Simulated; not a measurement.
This script makes vertical energies of changing the electron count of CH₇BSi₂, SMILES [SiH3]C1B[SiH2]1 with the DFT code, driven from Python.

Script `ch7bsi2_ip.py`:
```python
"""Vertical ionisation energy and electron affinity of CH7BSi2."""

import dft as az


def energy_of(molecule, charge=0, unpaired=0):
    calc = (
        molecule.calculation()
        .basis(gaussian="def2-SVPD")  # the orbital basis, by name
        .functional("b3lyp", dispersion="d4")
        .scf(lower_state_search="off")
    )
    if charge:
        calc = calc.charge(charge)
    if unpaired:
        calc = calc.spin("collinear", total=unpaired)
    report = calc.run().report
    if report["published_state_doubts"]:
        print("  doubts:", report["published_state_doubts"])
    return report["free_energy_ev"]

geometry = (
    az.Crystal.molecule()
    .atom("Si", (-1.0157, 1.0724, -0.3826))
    .atom("C", (-0.4259, -0.5535, 0.148))
    .atom("B", (0.5948, -0.4423, 1.3045))
    .atom("Si", (1.2134, -0.9681, -0.5918))
    .atom("H", (-1.6665, 0.9855, -1.7465))
    .atom("H", (-2.0817, 1.5958, 0.5595))
    .atom("H", (0.0603, 2.0979, -0.4428))
    .atom("H", (-1.1116, -1.3628, 0.255))
    .atom("H", (0.9082, -0.2019, 2.4861))
    .atom("H", (2.0092, 0.0957, -1.0734))
    .atom("H", (1.5808, -2.3758, -0.4954))
)

# delta-SCF style differences, no relaxation
parent = energy_of(geometry, 0, 0)
cation = energy_of(geometry, 1, 1)
print(f"E(N)   = {parent:.5f} eV")
print(f"E(N-1) = {cation:.5f} eV  (1 unpaired)")
print(f"vertical ionisation energy {cation - parent:.3f} eV")
anion = energy_of(geometry, -1, 1)
print(f"E(N+1) = {anion:.5f} eV  (1 unpaired)")
print(f"vertical electron affinity {parent - anion:.3f} eV" + ("" if anion < parent else " (unbound in this basis)"))
print(f"fundamental gap IP - EA = {cation + anion - 2 * parent:.3f} eV")
```

What does it cost to change the electron count at this fixed geometry?

At this unrelaxed geometry removing an electron costs 7.85 eV and adding one releases 0.44 eV.

The run itself:

```console
$ python ch7bsi2_ip.py
E(N)   = -17575.37463 eV
E(N-1) = -17567.52317 eV  (1 unpaired)
vertical ionisation energy 7.851 eV
E(N+1) = -17575.81178 eV  (1 unpaired)
vertical electron affinity 0.437 eV
fundamental gap IP - EA = 7.414 eV
```

Reading the output:
- The settings weren't tested for convergence.
- The geometry is a force-field or estimated start, not a minimum of this method, and the basis set is short of its limit. All parts are taken at fixed geometry, without zero-point energy. At an unrelaxed start these energies can be a whole eV from those at the minimum, and a small affinity can change sign.
- b3lyp holds the VWN-RPA fit, as in Gaussian; the form of ORCA and Turbomole is b3lyp5.
- Hardware and time: 17 s on 1 thread of Arm Neoverse V1 (shared host), peak memory 0.4 GiB.
